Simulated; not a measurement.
**A two-dimensional sheet of Ta₂CF₂ of the M2XT2-hcp type: a line through a two-coordinate scan**

Aim: follow the energy of a two-dimensional sheet of Ta₂CF₂ of the M2XT2-hcp type (5 atoms in the cell) along one coordinate, thickness: height of F4 above F5, all heights scaled alike, with the other held at lattice constant a of the sheet (both vectors scaled alike) = 2.978 Å.

Computed with an electronic-structure code (DFT PBE+D3(BJ), scalar-relativistic, plane waves, PAW, unless a step's input says otherwise).

18 further runs of the same task are left out: 18 set aside as unsound or not needed.

**1. The structure to begin with**

It takes space group P-3m1 (No. 164, trigonal). Conventional cell: a = 2.978 Å, b = 2.978 Å, c = 34.000 Å, α = 90.00°, β = 90.00°, γ = 120.00°. Around Ta (site symmetry 3m) lie 3 C at 2.14 Å and 3 F at 2.20 Å. C (site symmetry -3m) has 6 Ta at 2.14 Å as nearest neighbours. F (site symmetry 3m) has 3 Ta at 2.20 Å as nearest neighbours.

As a file:

```cif
data_structure
_symmetry_space_group_name_H-M 'P 1'
_symmetry_Int_Tables_number 1
_cell_length_a 2.9780
_cell_length_b 2.9780
_cell_length_c 34.0000
_cell_angle_alpha 90.000
_cell_angle_beta 90.000
_cell_angle_gamma 120.000
_cell_volume 261.13
loop_
_atom_site_label
_atom_site_type_symbol
_atom_site_fract_x
_atom_site_fract_y
_atom_site_fract_z
_atom_site_occupancy
Ta1 Ta 0.33333 0.66667 0.53767 1
Ta2 Ta 0.66667 0.33333 0.46233 1
C1 C 0.00000 0.00000 0.50000 1
F1 F 0.00000 0.00000 0.57793 1
F2 F 0.00000 0.00000 0.42207 1
```

This is the geometry of the first run shown, built on a cell relaxed beforehand with the same method.

**2. What is varied**

Atoms count from 1 in the order of the input.

The lattice constant and the thickness of a sheet are varied, nothing relaxed.

- lattice constant a of the sheet (both vectors scaled alike): 7 values from 2.859 to 3.097 Å
- thickness: height of F4 above F5, all heights scaled alike: 7 values from 5.299 to 5.881 Å

Nothing else is relaxed. Points are written as (first, second).

**3. The run at (2.978 Å, 5.299 Å)**

The sheet is isolated along c: the input cuts the Coulomb interaction between periodic copies.

The input, input.yaml:

```yaml
crystal:
  lattice:
    - [2.978, 0.0, 0.0]
    - [-1.489, 2.5790236525, 0.0]
    - [0.0, 0.0, 34.0]
  atoms:
    - { symbol: Ta, position: [0.3333333333, 0.6666666667, 0.5376652606] }
    - { symbol: Ta, position: [0.6666666667, 0.3333333333, 0.4623347394] }
    - { symbol: C, position: [0.0, 0.0, 0.5] }
    - { symbol: F, position: [0.0, 0.0, 0.5779264706] }
    - { symbol: F, position: [0.0, 0.0, 0.4220735294] }
  periodic: [true, true, false]
basis:
  ecutwfc: 420
kpoints:
  mp_grid: { grid: [15, 15, 1] }
hamiltonian:
  xc: pbe
  dispersion: d3bj
scf:
  occupations: { method: gaussian, width: 0.1 }
output:
  forces: true
  stress: true
  eigenvalues: true
  write_density: true
  write_potential: true
  elf: true
  volumetric_format: npy
```

Started as:

```sh
dft run input.yaml --threads 1 --pin off --max-ram 3072MiB --backend cpu --events-out ev --progress --plain --runs-dir out
```

The program printed (excerpt; [...] marks lines left out):

```text
Warning: RAYON_NUM_THREADS=1 ignored (pool sized by the plan → 1); use --threads N
[...]
Pseudopotentials: kind: paw
Pseudopotential: Ta, paw, valence charge 13, recommended cutoff 420 eV (normal), Ta.paw
Pseudopotential: C, paw, valence charge 4, recommended cutoff 420 eV (normal), C.paw
Pseudopotential: F, paw, valence charge 7, recommended cutoff 420 eV (normal), F.paw
Functional definition: PBE
[...]
Crystal: 5 atoms, lattice volume = 261.131 Å³
Basis set: ecut = 420 eV, 4985 PW (Γ), exchange–correlation on 40×40×480 points (8 copies of the dense FFT grid, shifted against one another)
Bands: 27, of which v1, the nominal top of the filled ones, is band 22 counted from 1 (21 counted from 0)
Symmetry: 12 space group operations
Space group: P-3m1 (ITA 164), of the structure as read, at distance tolerance 6.4e-5 Å
k-points: 27 of 225
[...]
SCF iter   1: F=—  HF=-21735.346311 eV  |F-HF|=—  |Δ(HF+E_count)|=         —  Δρ=5.51e-3  dr2=6.11e-2  ethr=1.77e-3  ⟨swp⟩=11.8  Hψ=5661  notcnv=0
[...]
SCF iter   7: F=-21735.338574 eV  HF=-21735.338574 eV  |F-HF|=1.93e-7  |Δ(HF+E_count)|=   2.67e-6  Δρ=5.52e-6  dr2=3.72e-8  ethr=2.27e-10  ⟨swp⟩=26.5  Hψ=9861  notcnv=0
[...]
WARN: The output density's exchange-correlation potential varies sharply where the density is thin. Do not read a vacuum level from v_tot or v_xc, or from such a field of the output density. On a cell that repeats whose density bears no net charge and no dipole along the vacuum's axis use [...]
SCF converged after 7 iterations
Free energy (F): -21735.338574 eV
[...]
E sigma→0 (E₀):  -21735.335572 eV
Entropy (-TS):   -0.006004 eV (-1.201 meV/atom)
Fermi energy:    -3.194539 eV
[...]
--- Forces (eV/Å), atoms counted from 1 ---
  atom   1  Ta     0.00000000     0.00000000     0.69143840
  atom   2  Ta    -0.00000000    -0.00000000    -0.69143840
  atom   3  C      0.00000000     0.00000000     0.00000000
  atom   4  F      0.00000000     0.00000000     1.24593591
  atom   5  F     -0.00000000    -0.00000000    -1.24593591
[...]
--- 2D stress c σ (N/m, compression-positive) ---
        5.452918       0.000000       0.000000
       -0.000000       5.452918       0.000000
        0.000000       0.000000       0.000000
  P = ½ c Tr σ = 5.4529 N/m
--- Band table (eV; the first three rows and the last of 27) ---
[...]
```

It took 8.2 s on 1 thread of Intel Xeon 6975P-C (Granite Rapids), shared host; peak memory 0.54 GiB.

From the log: work function 3.19 eV.

Density in a lattice plane of the grid's cell (edges 2.98 and 34.00 Å, at 0.000 of the third edge), which holds C and F.

Ten even steps from ' ' (0.00 e/Å³) to '@' (1.76 e/Å³):
```
            
            
            
            
            
            
            
==::      ::
::..::==::..
@@%%::..::%%
::..::==::..
==::      ::
            
            
            
            
            
            
            
            
```
Columns run along the first of these edges and rows up along the second, over one cell in 6 and 20 even steps from the bottom left corner. Atoms in the plane (fractional): C at (0.00, 0.50), F at (0.00, 0.58), F at (0.00, 0.42).

ELF in the same plane.

Ten even steps from ' ' (0.00) to '@' (0.80):
```
            
            
            
            
            
            
            
@@%%::  ::%%
--::::==::::
  ####--####
--::::==::::
@@%%::  ::%%
            
            
            
            
            
            
            
            
```
Columns run along the first of these edges and rows up along the second, over one cell in 6 and 20 even steps from the bottom left corner. Atoms in the plane (fractional): C at (0.00, 0.50), F at (0.00, 0.58), F at (0.00, 0.42).

Both are smooth fields of the valence electrons: close to the nuclei they are not physical.

Maxima of ELF outside the ion cores: 0.84 beside F, off the lines to its neighbours, 0.6 Å from F; 0.78 in the shell around C, 0.7 Å from C; 0.75 between the atoms, 1.7 Å from Ta.

**4. Grid point (2.978 Å, 5.493 Å)**

The input, input.yaml:

```yaml
crystal:
  lattice:
    - [2.978, 0.0, 0.0]
    - [-1.489, 2.5790236525, 0.0]
    - [0.0, 0.0, 34.0]
  atoms:
    - { symbol: Ta, position: [0.3333333333, 0.6666666667, 0.5390442115] }
    - { symbol: Ta, position: [0.6666666667, 0.3333333333, 0.4609557885] }
    - { symbol: C, position: [0.0, 0.0, 0.5] }
    - { symbol: F, position: [0.0, 0.0, 0.5807794118] }
    - { symbol: F, position: [0.0, 0.0, 0.4192205882] }
  periodic: [true, true, false]
basis:
  ecutwfc: 420
kpoints:
  mp_grid: { grid: [15, 15, 1] }
hamiltonian:
  xc: pbe
  dispersion: d3bj
scf:
  occupations: { method: gaussian, width: 0.1 }
output:
  forces: true
  stress: true
  eigenvalues: true
```

Started as:

```sh
dft run input.yaml --threads 1 --pin off --max-ram 3072MiB --backend cpu --events-out ev --progress --plain --runs-dir out
```

The program printed (excerpt; [...] marks lines left out):

```text
Warning: RAYON_NUM_THREADS=1 ignored (pool sized by the plan → 1); use --threads N
[...]
Pseudopotentials: kind: paw
Pseudopotential: Ta, paw, valence charge 13, recommended cutoff 420 eV (normal), Ta.paw
Pseudopotential: C, paw, valence charge 4, recommended cutoff 420 eV (normal), C.paw
Pseudopotential: F, paw, valence charge 7, recommended cutoff 420 eV (normal), F.paw
Functional definition: PBE
[...]
Crystal: 5 atoms, lattice volume = 261.131 Å³
Basis set: ecut = 420 eV, 4985 PW (Γ), exchange–correlation on 40×40×480 points (8 copies of the dense FFT grid, shifted against one another)
Bands: 27, of which v1, the nominal top of the filled ones, is band 22 counted from 1 (21 counted from 0)
Symmetry: 12 space group operations
Space group: P-3m1 (ITA 164), of the structure as read, at distance tolerance 6.4e-5 Å
k-points: 27 of 225
[...]
SCF iter   1: F=—  HF=-21735.541458 eV  |F-HF|=—  |Δ(HF+E_count)|=         —  Δρ=5.22e-3  dr2=5.12e-2  ethr=1.77e-3  ⟨swp⟩=12.0  Hψ=5633  notcnv=0
[...]
SCF iter   8: F=-21735.535920 eV  HF=-21735.535920 eV  |F-HF|=4.39e-8  |Δ(HF+E_count)|=   5.94e-7  Δρ=1.68e-6  dr2=4.77e-9  ethr=2.27e-10  ⟨swp⟩=15.7  Hψ=4840  notcnv=0
[...]
SCF converged after 8 iterations
Free energy (F): -21735.535920 eV
[...]
E sigma→0 (E₀):  -21735.533658 eV
Entropy (-TS):   -0.004525 eV (-0.905 meV/atom)
Fermi energy:    -3.594808 eV
[...]
--- Forces (eV/Å), atoms counted from 1 ---
  atom   1  Ta     0.00000000     0.00000000     0.20922355
  atom   2  Ta    -0.00000000    -0.00000000    -0.20922355
  atom   3  C     -0.00000000    -0.00000000     0.00000000
  atom   4  F      0.00000000     0.00000000     0.38250404
  atom   5  F     -0.00000000    -0.00000000    -0.38250404
[...]
--- 2D stress c σ (N/m, compression-positive) ---
        1.666902       0.000000       0.000000
        0.000000       1.666902       0.000000
        0.000000       0.000000       0.000000
  P = ½ c Tr σ = 1.6669 N/m
--- Band table (eV; the first three rows and the last of 27) ---
[...]
```

It took 6.2 s on 1 thread of Intel Xeon 6975P-C (Granite Rapids), shared host; peak memory 0.58 GiB.

This gives work function 3.59 eV.

**5. Point (2.978 Å, 5.687 Å)**

The input, input.yaml:

```yaml
crystal:
  lattice:
    - [2.978, 0.0, 0.0]
    - [-1.489, 2.5790236525, 0.0]
    - [0.0, 0.0, 34.0]
  atoms:
    - { symbol: Ta, position: [0.3333333333, 0.6666666667, 0.5404231623] }
    - { symbol: Ta, position: [0.6666666667, 0.3333333333, 0.4595768377] }
    - { symbol: C, position: [0.0, 0.0, 0.5] }
    - { symbol: F, position: [0.0, 0.0, 0.5836323529] }
    - { symbol: F, position: [0.0, 0.0, 0.4163676471] }
  periodic: [true, true, false]
basis:
  ecutwfc: 420
kpoints:
  mp_grid: { grid: [15, 15, 1] }
hamiltonian:
  xc: pbe
  dispersion: d3bj
scf:
  occupations: { method: gaussian, width: 0.1 }
output:
  forces: true
  stress: true
  eigenvalues: true
```

Started as:

```sh
dft run input.yaml --threads 1 --pin off --max-ram 3072MiB --backend cpu --events-out ev --progress --plain --runs-dir out
```

The program printed (excerpt; [...] marks lines left out):

```text
Warning: crystal.periodic: the lattice vector that does not repeat stood 0.000° off the slab's normal, 34.000 Å along it as the deck builds it. The run solves the slab on a vector along the normal, 35.174 Å long, with every atom where it was (on the deck's vector they left 28.31 Å outside [...]
Warning: RAYON_NUM_THREADS=1 ignored (pool sized by the plan → 1); use --threads N
[...]
Pseudopotentials: kind: paw
Pseudopotential: Ta, paw, valence charge 13, recommended cutoff 420 eV (normal), Ta.paw
Pseudopotential: C, paw, valence charge 4, recommended cutoff 420 eV (normal), C.paw
Pseudopotential: F, paw, valence charge 7, recommended cutoff 420 eV (normal), F.paw
Functional definition: PBE
[...]
Crystal: 5 atoms, lattice volume = 270.148 Å³
Basis set: ecut = 420 eV, 5157 PW (Γ), exchange–correlation on 40×40×480 points (8 copies of the dense FFT grid, shifted against one another)
Bands: 27, of which v1, the nominal top of the filled ones, is band 22 counted from 1 (21 counted from 0)
Symmetry: 12 space group operations
Space group: P-3m1 (ITA 164), of the structure as read, at distance tolerance 6.5e-5 Å
k-points: 27 of 225
[...]
SCF iter   1: F=—  HF=-21735.542169 eV  |F-HF|=—  |Δ(HF+E_count)|=         —  Δρ=4.99e-3  dr2=4.54e-2  ethr=1.77e-3  ⟨swp⟩=12.4  Hψ=5599  notcnv=0
[...]
SCF iter   7: F=-21735.537215 eV  HF=-21735.537215 eV  |F-HF|=4.68e-7  |Δ(HF+E_count)|=   4.73e-6  Δρ=6.97e-6  dr2=5.51e-8  ethr=2.27e-10  ⟨swp⟩=14.9  Hψ=5962  notcnv=0
[...]
SCF converged after 7 iterations
Free energy (F): -21735.537215 eV
[...]
E sigma→0 (E₀):  -21735.535258 eV
Entropy (-TS):   -0.003914 eV (-0.783 meV/atom)
Fermi energy:    -4.013144 eV
[...]
--- Forces (eV/Å), atoms counted from 1 ---
  atom   1  Ta    -0.00000000     0.00000000    -0.17902598
  atom   2  Ta     0.00000000    -0.00000000     0.17902598
  atom   3  C      0.00000000     0.00000000     0.00000000
  atom   4  F     -0.00000000     0.00000000    -0.35662154
  atom   5  F      0.00000000    -0.00000000     0.35662154
[...]
--- 2D stress c σ (N/m, compression-positive) ---
       -1.449738       0.000000       0.000000
       -0.000000      -1.449738       0.000000
        0.000000       0.000000       0.000000
  P = ½ c Tr σ = -1.4497 N/m
--- Band table (eV; the first three rows and the last of 27) ---
[...]
```

It took 6.7 s on 1 thread of Intel Xeon 6975P-C (Granite Rapids), shared host; peak memory 0.58 GiB.

Read from this run: work function 4.01 eV.

(Continued in part 2 of 2.)
